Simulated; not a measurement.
# ClGaH2O: molecular dynamics, part 2 of 2

The plan is to follow the molecule's vibrations and see whether its bonds hold. The start is relaxed first. Runs: 250 steps of 1 fs at constant energy, with velocities drawn for 700 K; 250 steps of 0.5 fs at constant energy, with velocities drawn for 300 K.

RKS B3LYP/def2-SVP.

### Step 8. Run 2

250 steps of 0.5 fs at constant energy, with velocities drawn for 300 K, from the relaxed start.

Input file input.yaml:

```yaml
crystal:
  periodic: [false, false, false]
  atoms:
    - { symbol: Ga, position_ang: [0.014219, -0.024248, -0.031392] }
    - { symbol: O, position_ang: [-0.038832, -0.124543, 1.745066] }
    - { symbol: H, position_ang: [-0.926824, -0.16821, 2.124768] }
    - { symbol: H, position_ang: [1.363956, 0.052145, -0.784603] }
    - { symbol: Cl, position_ang: [-1.90222, -0.016545, -1.04174] }
basis:
  gaussian: { orbitals: def2-SVP }
hamiltonian:
  xc: b3lyp
md:
  timestep: 0.5
  n_steps: 250
  ensemble: nve
  temperature: 300.0
  initial_velocities: maxwell_boltzmann
  seed: 338036
```

Launch:

```sh
> dft run input.yaml --threads 1 --pin off --max-ram 2048MiB --backend cpu --events-out ev --progress --plain --runs-dir out
```

Log, shortened:

```text
Warning: RAYON_NUM_THREADS=1 ignored (pool sized by the plan → 1); use --threads N
[...]
Functional definition: B3LYP
[...]
753 factors; integrals over basis functions are off by at most 3.2e-4 eV
[...]
mean field -66971.88599387 eV, -2461.1714151000 hartree, gradient 4.2e-5 eV, S^2 0.000000; 0 other end points of the search recorded, 0 dependent functions left out
[...]
reference -66971.88620789 eV, -2461.1714229651 hartree; 29, 29 occupied and 45, 45 virtual orbitals, 753 factors
md step     0: t =     0.00 fs  T =   300.0 K  F+E_penalty+E_count = -66971.88599387 eV  E_kin = 0.116334 eV  conserved = -66971.76965987 eV  (25 SCF iters)
[...]
md step    18: t =     9.00 fs  T =    91.8 K  F+E_penalty+E_count = -66971.80520957 eV  E_kin = 0.035613 eV  conserved = -66971.76959640 eV  (23 SCF iters)
[...]
md step    36: t =    18.00 fs  T =    70.1 K  F+E_penalty+E_count = -66971.79678397 eV  E_kin = 0.027190 eV  conserved = -66971.76959397 eV  (22 SCF iters)
[...]
md step    54: t =    27.00 fs  T =   263.4 K  F+E_penalty+E_count = -66971.87176860 eV  E_kin = 0.102124 eV  conserved = -66971.76964506 eV  (25 SCF iters)
[...]
md step    72: t =    36.00 fs  T =   128.0 K  F+E_penalty+E_count = -66971.81924019 eV  E_kin = 0.049639 eV  conserved = -66971.76960084 eV  (23 SCF iters)
md step    73: t =    36.50 fs  T =   115.0 K  F+E_penalty+E_count = -66971.81420322 eV  E_kin = 0.044609 eV  conserved = -66971.76959421 eV  (22 SCF iters)
md step    74: t =    37.00 fs  T =   102.7 K  F+E_penalty+E_count = -66971.80941731 eV  E_kin = 0.039826 eV  conserved = -66971.76959106 eV  (22 SCF iters)
```

### Step 9. More of the same log: dynamics from the start

Output, continued, shortened:

```text
md step    75: t =    37.50 fs  T =    91.1 K  F+E_penalty+E_count = -66971.80493482 eV  E_kin = 0.035344 eV  conserved = -66971.76959107 eV  (22 SCF iters)
[...]
md step    99: t =    49.50 fs  T =   158.8 K  F+E_penalty+E_count = -66971.83118568 eV  E_kin = 0.061579 eV  conserved = -66971.76960682 eV  (22 SCF iters)
[...]
md step   123: t =    61.50 fs  T =   194.7 K  F+E_penalty+E_count = -66971.84513213 eV  E_kin = 0.075499 eV  conserved = -66971.76963305 eV  (25 SCF iters)
[...]
md step   147: t =    73.50 fs  T =    65.6 K  F+E_penalty+E_count = -66971.79503255 eV  E_kin = 0.025443 eV  conserved = -66971.76958984 eV  (22 SCF iters)
[...]
md step   169: t =    84.50 fs  T =   275.0 K  F+E_penalty+E_count = -66971.87628309 eV  E_kin = 0.106641 eV  conserved = -66971.76964226 eV  (25 SCF iters)
md step   170: t =    85.00 fs  T =   273.3 K  F+E_penalty+E_count = -66971.87562964 eV  E_kin = 0.105985 eV  conserved = -66971.76964484 eV  (25 SCF iters)
```

### Step 10. More of the same log: dynamics from the start

Output, continued, shortened:

```text
md step   171: t =    85.50 fs  T =   270.2 K  F+E_penalty+E_count = -66971.87444223 eV  E_kin = 0.104794 eV  conserved = -66971.76964826 eV  (25 SCF iters)
[...]
md step   191: t =    95.50 fs  T =    59.5 K  F+E_penalty+E_count = -66971.79264791 eV  E_kin = 0.023056 eV  conserved = -66971.76959209 eV  (21 SCF iters)
[...]
md step   211: t =   105.50 fs  T =   136.0 K  F+E_penalty+E_count = -66971.82235630 eV  E_kin = 0.052757 eV  conserved = -66971.76959970 eV  (22 SCF iters)
[...]
md step   231: t =   115.50 fs  T =   257.6 K  F+E_penalty+E_count = -66971.86952545 eV  E_kin = 0.099882 eV  conserved = -66971.76964310 eV  (24 SCF iters)
[...]
md step   249: t =   124.50 fs  T =    45.9 K  F+E_penalty+E_count = -66971.78737315 eV  E_kin = 0.017788 eV  conserved = -66971.76958472 eV  (21 SCF iters)
[...]
md step   250: t =   125.00 fs  T =    38.5 K  F+E_penalty+E_count = -66971.78452915 eV  E_kin = 0.014944 eV  conserved = -66971.76958556 eV  (26 SCF iters)
Total energy: -66971.78474133 eV, -2461.1676941377 hartree
Atom 0 at     0.025141    -0.025294    -0.034167 Å, force    -0.040771     0.112382    -0.184408 eV/Å
Atom 1 at    -0.077784    -0.131426     1.750724 Å, force     0.057710     0.026941    -0.410472 eV/Å
Atom 2 at    -1.020150    -0.138134     1.976955 Å, force     0.036512    -0.036711     0.197162 eV/Å
Atom 3 at     1.167513     0.128417    -1.070841 Å, force     0.262625    -0.067282     0.374012 eV/Å
Atom 4 at    -1.897882    -0.014405    -1.026494 Å, force    -0.316076    -0.035331     0.023706 eV/Å
Dipole moment:     0.129047    -0.003460     0.064058 e Å
```

It took 9.5 min on 1 thread of Arm Neoverse V1, shared host; peak memory 0.14 GiB.

### Step 11. What the atoms did

The trajectory, every 18 steps (energies from step 0):

```csv
time (fs),T (K),potential energy change (meV/atom),total energy change (meV/atom)
0.0,300,0.0,0.00
9.0,92,16.2,0.01
18.0,70,17.8,0.01
27.0,263,2.8,0.00
36.0,128,13.4,0.01
45.0,54,19.1,0.02
54.0,252,3.7,0.00
63.0,156,11.2,0.01
72.0,42,20.0,0.02
81.0,248,4.1,0.00
90.0,189,8.6,0.01
99.0,28,21.1,0.02
108.0,200,7.7,0.01
117.0,232,5.3,0.00
125.0,39,20.3,0.01
```

time (fs), T (K) and a bar:
```
      0.0        300 ##############################
      5.5        199 ###################
     11.0         44 ##
     16.5         38 #
     21.5        165 ###############
     27.0        263 ##########################
     32.5        215 #####################
     38.0         80 ######
     43.5         38 #
     49.0        145 #############
     54.5        256 #########################
     60.0        226 ######################
     65.0        103 ########
     70.5         32 
     76.0        124 ##########
     81.5        256 #########################
     87.0        252 #########################
     92.5        126 ###########
     98.0         29 
    103.5         90 #######
    108.5        212 ####################
    114.0        271 ###########################
    119.5        169 ################
    125.0         39 #
```

Maxima of the velocity power spectrum (cm⁻¹, relative height; resolution about 530 cm⁻¹): 600 (100).

### Step 12. Frames from the trajectory

Extended XYZ, with forces in eV/Å:

```xyz
5
time_fs=15.5 T=23 dE=0.1077
Ga    0.018   -0.023   -0.016   -0.447   -0.046   -1.094
O    -0.024   -0.122    1.737   -0.225   -0.062    0.506
H    -0.942   -0.217    2.044    0.225    0.052    0.092
H     1.138   -0.001   -1.065    0.450    0.048    0.219
Cl   -1.910   -0.016   -1.059   -0.003    0.009    0.277
5
time_fs=31.0 T=245 dE=0.0215
Ga    0.014   -0.024   -0.030   -0.254   -0.068    0.566
O    -0.013   -0.124    1.771   -0.080    0.010   -0.466
H    -0.874   -0.198    2.210    0.071    0.032   -0.160
H     1.409    0.030   -0.700   -0.070    0.022   -0.096
Cl   -1.915   -0.016   -1.060    0.333    0.004    0.157
5
time_fs=47.0 T=95 dE=0.0797
Ga    0.003   -0.026   -0.033    0.158    0.082    0.521
O    -0.005   -0.125    1.751   -0.156    0.001   -0.016
H    -0.855   -0.136    2.207   -0.086   -0.039    0.001
H     1.476    0.104   -0.481   -0.035   -0.028   -0.456
Cl   -1.901   -0.015   -1.052    0.119   -0.015   -0.051
5
time_fs=62.5 T=169 dE=0.0508
Ga    0.001   -0.026   -0.024    0.285    0.100   -0.657
O    -0.019   -0.126    1.732    0.235   -0.015    0.388
H    -0.902   -0.144    2.116   -0.186   -0.026    0.115
H     1.218    0.093   -0.973    0.196   -0.038    0.249
Cl   -1.883   -0.015   -1.046   -0.529   -0.021   -0.095
5
time_fs=78.0 T=179 dE=0.0468
Ga    0.010   -0.022   -0.030    0.102   -0.110    0.073
O    -0.031   -0.129    1.761    0.062    0.032   -0.446
H    -0.939   -0.198    2.087   -0.006    0.019    0.077
H     1.229    0.000   -0.988    0.155    0.041    0.284
Cl   -1.893   -0.016   -1.045   -0.313    0.018    0.012
5
time_fs=94.0 T=91 dE=0.0813
Ga    0.022   -0.022   -0.035   -0.208   -0.106    0.364
O    -0.041   -0.128    1.747   -0.256   -0.021    0.069
H    -0.910   -0.204    2.170    0.104    0.043   -0.107
H     1.506   -0.007   -0.484   -0.136    0.062   -0.407
Cl   -1.921   -0.016   -1.044    0.496    0.023    0.081
5
time_fs=109.5 T=233 dE=0.0259
Ga    0.029   -0.025   -0.032   -0.286    0.104   -0.271
O    -0.065   -0.129    1.730   -0.056   -0.025    0.457
H    -0.933   -0.152    2.161    0.123   -0.015   -0.201
H     1.443    0.103   -0.672   -0.206   -0.052   -0.073
Cl   -1.921   -0.015   -1.038    0.424   -0.013    0.088
5
time_fs=125.0 T=39 dE=0.1015
Ga    0.025   -0.025   -0.034   -0.041    0.112   -0.184
O    -0.078   -0.131    1.751    0.058    0.027   -0.410
H    -1.020   -0.138    1.977    0.036   -0.037    0.197
H     1.167    0.128   -1.071    0.263   -0.067    0.374
Cl   -1.898   -0.014   -1.026   -0.316   -0.035    0.024
```

On run 2: The temperature starts at 300 K and averages 147 K in the second half, where it ranges from 28 to 275 K; a mean near half the start is what vibrations about a minimum give, since they share energy equally between motion and strain. The total energy strays from its start by at most 0.02 meV/atom, 0.2 % of the mean kinetic energy, so a step of 0.5 fs is short enough over this time. The bonds all hold.

### Step 13. Outcome

This closing draws on all 2 parts.

```
                                 quantity                                    value
                  relaxation of the start                  4 moves, 0.120 eV lower
                            run 1: length                        250 steps of 1 fs
  run 1: temperature, first and last step                            700 and 414 K
          run 1: temperature, second half             mean 344 K, from 95 to 586 K
     run 1: potential energy, second half  +29 meV/atom from this run's first step
run 1: largest change of the total energy                            2.33 meV/atom
            run 1: bonds formed or broken                                        0
                            run 2: length                      250 steps of 0.5 fs
  run 2: temperature, first and last step                             300 and 39 K
          run 2: temperature, second half             mean 147 K, from 28 to 275 K
     run 2: potential energy, second half  +12 meV/atom from this run's first step
run 2: largest change of the total energy                            0.02 meV/atom
            run 2: bonds formed or broken                                        0
```

In words: Mean temperatures of the second halves: 344 K, 147 K. No bond formed or broke in any run. 125 fs on 5 atoms is far too short and small for converged averages. The nuclei move classically, without zero-point motion, which matters most for hydrogen.
